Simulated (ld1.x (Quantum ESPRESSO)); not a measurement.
# A TM potential for Cm, from input to tests, part 2 of 2

Aim: build the potential from the settings below, then test how well it stands in for the atom: other configurations, scattering, ghost states and the plane-wave cutoff that it needs.

ld1.x (Quantum ESPRESSO) 7.5; LDA (PW92), scalar-relativistic. Step numbers count through all parts.

### 3 Configuration tests

File Cm.test.in:

```
 &input
   title='Cm', zed=96., rel=1, dft='PW', iswitch=2,
   config='[Rn] 5f7 6d1 7s2 7p0'
 /
 &test
   file_pseudo='Cm.UPF', nconf=10,
   configts(1)='5f7 6d1 7s2 7p0',
   configts(2)='5f7 6d1 7s1 7p0',
   configts(3)='5f7 6d1 7s0 7p0',
   configts(4)='5f7 6d0 7s0 7p0',
   configts(5)='5f6 6d0 7s0 7p0',
   configts(6)='5f8 6d1 7s0 7p0',
   configts(7)='5f7 6d1 7s0 7p2',
   configts(8)='5f7 6d2 7s1 7p0',
   configts(9)='5f7 6d1 7s2 7p0', lsdts(9)=1,
   configts(10)='5f7 6d1 7s1 7p0', lsdts(10)=1
 /
```

On the command line:

```bash
$ ld1.x < Cm.test.in > Cm.test.out
```

Cm.test.out, the pseudopotential blocks, each with the warnings that came before it:

```text
     ---------------------- Testing the pseudopotential ----------------------

     Cm
     scalar relativistic calculation

     atomic number is 96.00   valence charge is 10.00
     dft =PW   lsd =0 sic =0 latt =0  beta=0.20 tr2=1.0E-14
     mesh =1295 r(mesh) = 100.54967 xmin = -7.00 dx = 0.01250

     n l     nl             e AE (Ry)        e PS (Ry)    De AE-PS (Ry)
     4 3     5F   1( 7.00)       -0.50877       -0.50838       -0.00039
     3 2     6D   1( 1.00)       -0.15998       -0.15998       -0.00000
     1 0     7S   1( 2.00)       -0.34579       -0.34579       -0.00000
     2 1     7P   1( 0.00)       -0.08682       -0.08682       -0.00000

     eps = 5.7E-15  iter =  8

     Etot =  -62420.739493 Ry,  -31210.369746 Ha, -849277.426047 eV
     Etotps =   -60.925873 Ry,     -30.462936 Ha,    -828.938728 eV

     Ekin =     109.566614 Ry,      54.783307 Ha,    1490.729733 eV
     Encl =    -212.119212 Ry,    -106.059606 Ha,   -2886.028907 eV
     Ehrt =      52.009995 Ry,      26.004998 Ha,     707.632032 eV
     Ecxc =     -18.285982 Ry,      -9.142991 Ha,    -248.793455 eV
     (Ecc =      -6.132316 Ry,      -3.066158 Ha,     -83.434410 eV)
     Epseu=       7.902712 Ry,       3.951356 Ha,     107.521869 eV

     ---------------------- End of pseudopotential test ----------------------

     ---------------------- Testing the pseudopotential ----------------------

     Cm
     scalar relativistic calculation

     atomic number is 96.00   valence charge is 10.00
     dft =PW   lsd =0 sic =0 latt =0  beta=0.20 tr2=1.0E-14
     mesh =1295 r(mesh) = 100.54967 xmin = -7.00 dx = 0.01250

     n l     nl             e AE (Ry)        e PS (Ry)    De AE-PS (Ry)
     4 3     5F   1( 7.00)       -0.98632       -0.97839       -0.00793  !
     3 2     6D   1( 1.00)       -0.59477       -0.59321       -0.00156
     1 0     7S   1( 1.00)       -0.74837       -0.74831       -0.00006
     2 1     7P   1( 0.00)       -0.41354       -0.41359        0.00005

     eps = 2.5E-15  iter = 11

     Etot =  -62420.197119 Ry,  -31210.098559 Ha, -849270.046678 eV
     Etotps =   -60.383371 Ry,     -30.191686 Ha,    -821.557616 eV
     dEtot_ae =       0.542374 Ry
     dEtot_ps =       0.542502 Ry,   Delta E=      -0.000128 Ry

     Ekin =     109.757091 Ry,      54.878546 Ha,    1493.321303 eV
     Encl =    -207.519604 Ry,    -103.759802 Ha,   -2823.448047 eV
     Ehrt =      47.603673 Ry,      23.801836 Ha,     647.680964 eV
     Ecxc =     -17.962495 Ry,      -8.981247 Ha,    -244.392194 eV
     (Ecc =      -6.132316 Ry,      -3.066158 Ha,     -83.434410 eV)
     Epseu=       7.737964 Ry,       3.868982 Ha,     105.280357 eV

     ---------------------- End of pseudopotential test ----------------------

     Warning: n=1, l=0 expected 0 nodes, found 2
     Warning: n=2, l=1 expected 0 nodes, found 2
     ---------------------- Testing the pseudopotential ----------------------

     Cm
     scalar relativistic calculation

     atomic number is 96.00   valence charge is 10.00
     dft =PW   lsd =0 sic =0 latt =0  beta=0.20 tr2=1.0E-14
     mesh =1295 r(mesh) = 100.54967 xmin = -7.00 dx = 0.01250

     n l     nl             e AE (Ry)        e PS (Ry)    De AE-PS (Ry)
     4 3     5F   1( 7.00)       -1.53576       -1.53929        0.00353
     3 2     6D   1( 1.00)       -1.08722       -1.09424        0.00703  !
     1 0     7S   1( 0.00)       -1.18715       -1.18715        0.00000
     2 1     7P   1( 0.00)       -0.77565       -0.83958        0.06393  !

     eps = 9.4E-16  iter =  7

     Etot =  -62419.231350 Ry,  -31209.615675 Ha, -849256.906724 eV
     Etotps =   -59.413507 Ry,     -29.706753 Ha,    -808.361940 eV
     dEtot_ae =       1.508142 Ry
     dEtot_ps =       1.512366 Ry,   Delta E=      -0.004224 Ry

     Ekin =     110.258781 Ry,      55.129391 Ha,    1500.147145 eV
     Encl =    -202.063816 Ry,    -101.031908 Ha,   -2749.218273 eV
     Ehrt =      42.878904 Ry,      21.439452 Ha,     583.397212 eV
     Ecxc =     -17.574597 Ry,      -8.787298 Ha,    -239.114571 eV
     (Ecc =      -6.132316 Ry,      -3.066158 Ha,     -83.434410 eV)
     Epseu=       7.087221 Ry,       3.543610 Ha,      96.426548 eV

     ---------------------- End of pseudopotential test ----------------------

     ---------------------- Testing the pseudopotential ----------------------

     Cm
     scalar relativistic calculation

     atomic number is 96.00   valence charge is 10.00
     dft =PW   lsd =0 sic =0 latt =0  beta=0.20 tr2=1.0E-14
     mesh =1295 r(mesh) = 100.54967 xmin = -7.00 dx = 0.01250

     n l     nl             e AE (Ry)        e PS (Ry)    De AE-PS (Ry)
     4 3     5F   1( 7.00)       -2.27498       -2.31515        0.04016  !
     3 2     6D   1( 0.00)       -1.71617       -1.74543        0.02927  !
     1 0     7S   1( 0.00)       -1.71882       -1.71882        0.00000
     2 1     7P   1( 0.00)       -1.21169       -1.57122        0.35953  !

     eps = 6.7E-19  iter =  7

     Etot =  -62417.835599 Ry,  -31208.917800 Ha, -849237.916567 eV
     Etotps =   -58.000480 Ry,     -29.000240 Ha,    -789.136730 eV
     dEtot_ae =       2.903893 Ry
     dEtot_ps =       2.925393 Ry,   Delta E=      -0.021500 Ry

     Ekin =     110.053252 Ry,      55.026626 Ha,    1497.350774 eV
     Encl =    -194.786740 Ry,     -97.393370 Ha,   -2650.208603 eV
     Ehrt =      37.059149 Ry,      18.529575 Ha,     504.215412 eV
     Ecxc =     -16.899306 Ry,      -8.449653 Ha,    -229.926765 eV
     (Ecc =      -6.132316 Ry,      -3.066158 Ha,     -83.434410 eV)
     Epseu=       6.573164 Ry,       3.286582 Ha,      89.432453 eV

     ---------------------- End of pseudopotential test ----------------------

     Warning: n=3, l=2 expected 0 nodes, found 1
     ---------------------- Testing the pseudopotential ----------------------

     Cm
     scalar relativistic calculation

     atomic number is 96.00   valence charge is 10.00
     dft =PW   lsd =0 sic =0 latt =0  beta=0.20 tr2=1.0E-14
     mesh =1295 r(mesh) = 100.54967 xmin = -7.00 dx = 0.01250

     n l     nl             e AE (Ry)        e PS (Ry)    De AE-PS (Ry)
     4 3     5F   1( 6.00)       -3.40932       -3.58277        0.17346  !
     3 2     6D   1( 0.00)       -2.53626       -3.05321        0.51695  !
     1 0     7S   1( 0.00)       -2.39135       -2.39135        0.00000
     2 1     7P   1( 0.00)       -1.78038       -1.78038        0.00000

     eps = 3.1E-16  iter =  7

     Etot =  -62414.998544 Ry,  -31207.499272 Ha, -849199.316462 eV
     Etotps =   -55.063212 Ry,     -27.531606 Ha,    -749.173158 eV
     dEtot_ae =       5.740949 Ry
     dEtot_ps =       5.862661 Ry,   Delta E=      -0.121713 Ry

     Ekin =     100.983450 Ry,      50.491725 Ha,    1373.949832 eV
     Encl =    -175.356831 Ry,     -87.678416 Ha,   -2385.851235 eV
     Ehrt =      28.610709 Ry,      14.305354 Ha,     389.268523 eV
     Ecxc =     -15.491977 Ry,      -7.745988 Ha,    -210.779084 eV
     (Ecc =      -6.132316 Ry,      -3.066158 Ha,     -83.434410 eV)
     Epseu=       6.191438 Ry,       3.095719 Ha,      84.238806 eV

     ---------------------- End of pseudopotential test ----------------------

     ---------------------- Testing the pseudopotential ----------------------

     Cm
     scalar relativistic calculation

     atomic number is 96.00   valence charge is 10.00
     dft =PW   lsd =0 sic =0 latt =0  beta=0.20 tr2=1.0E-14
     mesh =1295 r(mesh) = 100.54967 xmin = -7.00 dx = 0.01250

     n l     nl             e AE (Ry)        e PS (Ry)    De AE-PS (Ry)
     4 3     5F   1( 8.00)       -0.63769       -0.58714       -0.05055  !
     3 2     6D   1( 1.00)       -0.45972       -0.45547       -0.00425
     1 0     7S   1( 0.00)       -0.65553       -0.65553        0.00000
     2 1     7P   1( 0.00)       -0.35929       -0.35929        0.00000

     eps = 3.6E-16  iter = 15

     Etot =  -62420.305921 Ry,  -31210.152960 Ha, -849271.526999 eV
     Etotps =   -60.455377 Ry,     -30.227689 Ha,    -822.537308 eV
     dEtot_ae =       0.433572 Ry
     dEtot_ps =       0.470496 Ry,   Delta E=      -0.036924 Ry

     Ekin =     115.993603 Ry,      57.996801 Ha,    1578.173362 eV
     Encl =    -215.742574 Ry,    -107.871287 Ha,   -2935.327251 eV
     Ehrt =      50.814130 Ry,      25.407065 Ha,     691.361458 eV
     Ecxc =     -18.579340 Ry,      -9.289670 Ha,    -252.784792 eV
     (Ecc =      -6.132316 Ry,      -3.066158 Ha,     -83.434410 eV)
     Epseu=       7.058804 Ry,       3.529402 Ha,      96.039915 eV

     ---------------------- End of pseudopotential test ----------------------

     ---------------------- Testing the pseudopotential ----------------------

     Cm
     scalar relativistic calculation

     atomic number is 96.00   valence charge is 10.00
     dft =PW   lsd =0 sic =0 latt =0  beta=0.20 tr2=1.0E-14
     mesh =1295 r(mesh) = 100.54967 xmin = -7.00 dx = 0.01250

     n l     nl             e AE (Ry)        e PS (Ry)    De AE-PS (Ry)
     4 3     5F   1( 7.00)       -0.73034       -0.74001        0.00967  !
     3 2     6D   1( 1.00)       -0.32909       -0.33276        0.00367
     1 0     7S   1( 0.00)       -0.48153       -0.48374        0.00221
     2 1     7P   1( 2.00)       -0.18005       -0.17908       -0.00097

     eps = 1.3E-15  iter = 16

     Etot =  -62420.180256 Ry,  -31210.090128 Ha, -849269.817240 eV
     Etotps =   -60.364305 Ry,     -30.182152 Ha,    -821.298205 eV
     dEtot_ae =       0.559237 Ry
     dEtot_ps =       0.561568 Ry,   Delta E=      -0.002331 Ry

     Ekin =     110.346567 Ry,      55.173283 Ha,    1501.341525 eV
     Encl =    -209.919007 Ry,    -104.959504 Ha,   -2856.093594 eV
     Ehrt =      49.954714 Ry,      24.977357 Ha,     679.668508 eV
     Ecxc =     -18.044119 Ry,      -9.022060 Ha,    -245.502752 eV
     (Ecc =      -6.132316 Ry,      -3.066158 Ha,     -83.434410 eV)
     Epseu=       7.297541 Ry,       3.648771 Ha,      99.288108 eV

     ---------------------- End of pseudopotential test ----------------------

     ---------------------- Testing the pseudopotential ----------------------

     Cm
     scalar relativistic calculation

     atomic number is 96.00   valence charge is 10.00
     dft =PW   lsd =0 sic =0 latt =0  beta=0.20 tr2=1.0E-14
     mesh =1295 r(mesh) = 100.54967 xmin = -7.00 dx = 0.01250

     n l     nl             e AE (Ry)        e PS (Ry)    De AE-PS (Ry)
     4 3     5F   1( 7.00)       -0.45449       -0.44641       -0.00808  !
     3 2     6D   1( 2.00)       -0.13285       -0.13261       -0.00025
     1 0     7S   1( 1.00)       -0.32834       -0.32916        0.00082
     2 1     7P   1( 0.00)       -0.08340       -0.08340        0.00000

     eps = 9.4E-15  iter = 12

     Etot =  -62420.548771 Ry,  -31210.274385 Ha, -849274.831143 eV
     Etotps =   -60.734412 Ry,     -30.367206 Ha,    -826.333769 eV
     dEtot_ae =       0.190722 Ry
     dEtot_ps =       0.191461 Ry,   Delta E=      -0.000739 Ry

     Ekin =     110.033416 Ry,      55.016708 Ha,    1497.080893 eV
     Encl =    -212.504836 Ry,    -106.252418 Ha,   -2891.275588 eV
     Ehrt =      52.507732 Ry,      26.253866 Ha,     714.404086 eV
     Ecxc =     -18.379212 Ry,      -9.189606 Ha,    -250.061918 eV
     (Ecc =      -6.132316 Ry,      -3.066158 Ha,     -83.434410 eV)
     Epseu=       7.608488 Ry,       3.804244 Ha,     103.518758 eV

     ---------------------- End of pseudopotential test ----------------------

     BEWARE! Errors in PS-KS equations
     Warning: n=4, l=3 expected 0 nodes, found 1
     ---------------------- Testing the pseudopotential ----------------------

     Cm
     scalar relativistic calculation

     atomic number is 96.00   valence charge is 10.00
     dft =PW   lsd =1 sic =0 latt =0  beta=0.20 tr2=1.0E-14
     mesh =1295 r(mesh) = 100.54967 xmin = -7.00 dx = 0.01250

     n l     nl             e AE (Ry)        e PS (Ry)    De AE-PS (Ry)
     4 3     5F   1( 7.00)       -0.60220       -2.46044        1.85824  !
     3 2     6D   1( 1.00)       -0.19076       -0.25274        0.06198  !
     1 0     7S   1( 1.00)       -0.36473       -0.93417        0.56944  !
     2 1     7P   1( 0.00)       -0.09365       -0.09365        0.00000
     4 3     5F   2( 0.00)       -0.32042       -0.32042        0.00000
     3 2     6D   2( 0.00)       -0.10512       -0.10512        0.00000
     1 0     7S   2( 1.00)       -0.31060       -0.52491        0.21431  !
     2 1     7P   2( 0.00)       -0.07374       -0.07374        0.00000

     eps = 3.4E-15  iter = 49

     Etot =  -62421.253552 Ry,  -31210.626776 Ha, -849284.420186 eV
     Etotps =   -60.710411 Ry,     -30.355206 Ha,    -826.007224 eV
     dEtot_ae =      -0.514060 Ry
     dEtot_ps =       0.215462 Ry,   Delta E=      -0.729521 Ry

     Ekin =     110.982154 Ry,      55.491077 Ha,    1509.989124 eV
     Encl =    -198.146186 Ry,     -99.073093 Ha,   -2695.916206 eV
     Ehrt =      37.708271 Ry,      18.854136 Ha,     513.047169 eV
     Ecxc =     -18.042563 Ry,      -9.021281 Ha,    -245.481575 eV
     (Ecc =      -6.132316 Ry,      -3.066158 Ha,     -83.434410 eV)
     Epseu=       6.787913 Ry,       3.393957 Ha,      92.354264 eV

     ---------------------- End of pseudopotential test ----------------------

     ---------------------- Testing the pseudopotential ----------------------

     Cm
     scalar relativistic calculation

     atomic number is 96.00   valence charge is 10.00
     dft =PW   lsd =1 sic =0 latt =0  beta=0.20 tr2=1.0E-14
     mesh =1295 r(mesh) = 100.54967 xmin = -7.00 dx = 0.01250

     n l     nl             e AE (Ry)        e PS (Ry)    De AE-PS (Ry)
     4 3     5F   1( 7.00)       -1.08042       -1.09576        0.01534  !
     3 2     6D   1( 1.00)       -0.64009       -0.63112       -0.00897  !
     1 0     7S   1( 1.00)       -0.78490       -0.77997       -0.00493
     2 1     7P   1( 0.00)       -0.43515       -0.43135       -0.00380
     4 3     5F   2( 0.00)       -0.79074       -0.52296       -0.26778  !
     3 2     6D   2( 0.00)       -0.49868       -0.47071       -0.02798  !
     1 0     7S   2( 0.00)       -0.66818       -0.66818        0.00000
     2 1     7P   2( 0.00)       -0.36038       -0.36103        0.00065

     eps = 8.0E-15  iter = 12

     Etot =  -62420.764846 Ry,  -31210.382423 Ha, -849277.770998 eV
     Etotps =   -61.453929 Ry,     -30.726964 Ha,    -836.123293 eV
     dEtot_ae =      -0.025353 Ry
     dEtot_ps =      -0.528056 Ry,   Delta E=       0.502702 Ry

     Ekin =     112.239519 Ry,      56.119760 Ha,    1527.096456 eV
     Encl =    -211.137122 Ry,    -105.568561 Ha,   -2872.666883 eV
     Ehrt =      48.501464 Ry,      24.250732 Ha,     659.896038 eV
     Ecxc =     -19.215809 Ry,      -9.607905 Ha,    -261.444403 eV
     (Ecc =      -6.132316 Ry,      -3.066158 Ha,     -83.434410 eV)
     Epseu=       8.158019 Ry,       4.079009 Ha,     110.995499 eV

     ---------------------- End of pseudopotential test ----------------------
```

1 test gave no usable energy difference.

The tests as a table, with energies relative to 5f7 6d1 7s2 7p0. Spin-polarised rows fill open shells by Hund's rule and count from the unpolarised reference. A star marks tests that logged a warning.

| valence configuration | charge | ΔE all-electron (eV) | error AE − PS (meV) |
| --- | --- | --- | --- |
| 5f7 6d1 7s1 7p0 | +1 | 7.379 | -1.7 |
| 5f7 6d1 7s0 7p0 * | +2 | 20.519 | -57 |
| 5f7 6d0 7s0 7p0 | +3 | 39.509 | -293 |
| 5f6 6d0 7s0 7p0 * | +4 | 78.110 | -1656 |
| 5f8 6d1 7s0 7p0 | +1 | 5.899 | -502 |
| 5f7 6d1 7s0 7p2 | 0 | 7.609 | -32 |
| 5f7 6d2 7s1 7p0 | 0 | 2.595 | -10 |
| 5f7 6d1 7s1 7p0 (spin-polarised) | +1 | -0.345 | +6840 |

### 4 Logarithmic derivatives

Taken from the files of the generation run. The phase is arctan(r·u′/u) with u = r·R, unwrapped, with energies in Ry. A pole is an energy at which the radial function vanishes at the test radius. The pseudo phase is shifted by a multiple of π to meet the all-electron one at the reference energy. Levels narrower than the energy grid can be missing from the poles. The last column is the largest difference on the grid between −1 and +1 Ry.

```tsv
channel	radius (bohr)	reference (Ry)	poles AE	poles PS	window around the reference with phases within 0.05 rad (Ry)	largest difference near zero (rad)
s	4.56	-0.35	0.01, 2.76	-0.05, 0.16, 3.08	below 0.0	3.094
p	4.56	-0.09	-1.91, 0.77, 3.84	0.62, 1.83	-1.9 to 0.6	0.099
d	4.56	-0.16	-0.01, 2.04	-0.01, 2.00	below 3.0	0.040
f	4.56	-0.51	-0.51, 1.48, 4.04	-0.51, 1.48, 4.03	the whole range	0.000
```

Phases (rad) along the scan:

```csv
E (Ry),s AE,s PS,p AE,p PS
-3.00,1.434,1.434,1.437,-1.704
-2.52,1.419,1.419,1.423,-1.718
-2.04,1.397,1.397,1.396,-1.737
-1.56,1.361,1.361,-1.760,-1.766
-1.08,1.284,1.282,-1.812,-1.816
-0.60,0.864,0.857,-1.935,-1.940
-0.12,-1.476,-1.492,-2.752,-2.752
0.36,-1.710,-4.805,-4.519,-4.543
0.84,-1.965,-4.988,-4.733,-4.833
1.32,-3.765,-5.841,-4.856,-7.533
1.80,-4.516,-7.525,-5.117,-7.846
2.28,-4.648,-7.740,-7.129,-7.944
2.76,-4.712,-7.819,-7.679,-8.087
3.24,-4.763,-7.869,-7.788,-9.091
3.72,-4.827,-7.916,-7.843,-10.725
4.20,-4.966,-7.981,-7.885,-10.890
4.68,-6.176,-8.148,-7.931,-10.952
```

### 5 Cutoff and ghost test in a Bessel basis

This step uses the generator's waves and projectors in a separate script. Basis: spherical Bessel functions vanishing at 20 bohr, q² up to the cutoff; potential fixed at the reference.

All-electron valence levels (Ry): 7s -0.3458, 7p -0.0868, 6d -0.1600, 5f -0.5088. The lowest levels of each channel (Ry) by cutoff; the last column sums, over occupied levels, occupation times the distance from the level at 400 Ry. A positive value at high cutoff is not a bound level.

| cutoff (Ry) | s #1 | s #2 | s #3 | p #1 | p #2 | p #3 | d #1 | d #2 | f #1 | Σ f·Δε (mRy) |
| --- | --- | --- | --- | --- | --- | --- | --- | --- | --- | --- |
| 8 | -16.4433 | -0.3420 | -0.0005 | -4.9729 | -0.0868 | 0.0511 | -0.1487 | 0.0548 | 0.0987 | 4268.3 |
| 15 | -27.8327 | -0.3464 | -0.0008 | -12.6920 | -0.0868 | 0.0510 | -0.1599 | 0.0539 | 0.0986 | 4250.3 |
| 25 | -37.9910 | -2.6620 | -0.3456 | -20.6370 | -0.0868 | 0.0500 | -0.1600 | 0.0538 | 0.0986 | 4248.9 |
| 40 | -47.6448 | -6.7421 | -0.3458 | -28.1759 | -1.4089 | -0.0868 | -0.1600 | 0.0134 | 0.0983 | 4246.5 |
| 55 | -51.9704 | -9.8830 | -0.3458 | -32.8041 | -2.9245 | -0.0868 | -3.7662 | -0.1600 | 0.0393 | 3833.7 |
| 70 | -54.1992 | -12.1315 | -0.3458 | -35.3870 | -4.1580 | -0.0868 | -6.4546 | -0.1600 | -0.1744 | 2337.4 |
| 100 | -55.9309 | -14.7288 | -0.3458 | -37.7324 | -5.8852 | -0.0868 | -9.2369 | -0.1600 | -0.4074 | 706.8 |
| 140 | -56.4944 | -16.0887 | -0.3458 | -38.4308 | -6.7386 | -0.0868 | -10.4961 | -0.1600 | -0.4868 | 151.3 |
| 200 | -56.5920 | -16.4587 | -0.3458 | -38.5932 | -7.0369 | -0.0868 | -10.7961 | -0.1600 | -0.5074 | 6.4 |
| 230 | -56.5966 | -16.4831 | -0.3458 | -38.6026 | -7.0597 | -0.0868 | -10.8140 | -0.1600 | -0.5082 | 0.8 |
| 300 | -56.5985 | -16.4941 | -0.3458 | -38.6055 | -7.0676 | -0.0868 | -10.8219 | -0.1600 | -0.5083 | 0.4 |
| 400 | -56.5986 | -16.4947 | -0.3458 | -38.6057 | -7.0682 | -0.0868 | -10.8224 | -0.1600 | -0.5084 | 0.0 |

The sum stays within 10 mRy from 200 Ry and within 1 mRy from 230 Ry. The sum leaves out empty levels, which can need more. Ghost test: ghost states, bound below the all-electron valence or empty levels of the same l: s at -770.1 eV, p at -525.3 eV, s at -224.4 eV, d at -147.2 eV, p at -96.2 eV.

### 6 Summary of results

This closing draws on all 2 parts.

| quantity | value |
| --- | --- |
| cutoffs for 10 and 1 mRy, occupied levels | 200 Ry and 230 Ry |
| bound ghosts | s at -770.06 eV, p at -525.26 eV, s at -224.42 eV, d at -147.25 eV and 1 more |
| largest test error (AE − PS), unpolarised tests | -1656 meV, for 5f6 6d0 7s0 7p0 (one of 2 tests with a warning) (1 test unsolved) |
| largest phase difference near zero energy, channels read | 3.094 rad |

In words: A bound ghost (s, p, d) makes it unfit for use: electrons can fall into a state that the atom doesn't have. The worst unpolarised test, 5f6 6d0 7s0 7p0, is off by 1656 meV on 78.1 eV; by total energies transferability rates as poor. That test lies far up in energy; among those under 40 eV, nearer to bonding, the largest error is 502 meV. The spin-polarised tests miss by far more, up to 6840 meV (5f7 6d1 7s1 7p0). Of the tests 1 gave no usable energy difference, which is a warning in itself. It counts as very hard, with 200 Ry needed at the looser tolerance. The slowest occupied level is 5f: taken alone it needs 200 Ry to come within 1 mRy, against 12 Ry for 7s. Near zero energy the largest phase difference among the channels read is 3.09 rad, in the s channel. A step near π is an extra or missing state, not a misfit of shape. These are tests on the free atom; a crystal test is still owed.

Time and hardware: the calculation behind this needed 3.8 s of wall time on one thread of Arm Neoverse V1. The machine was shared, so the time is rough.
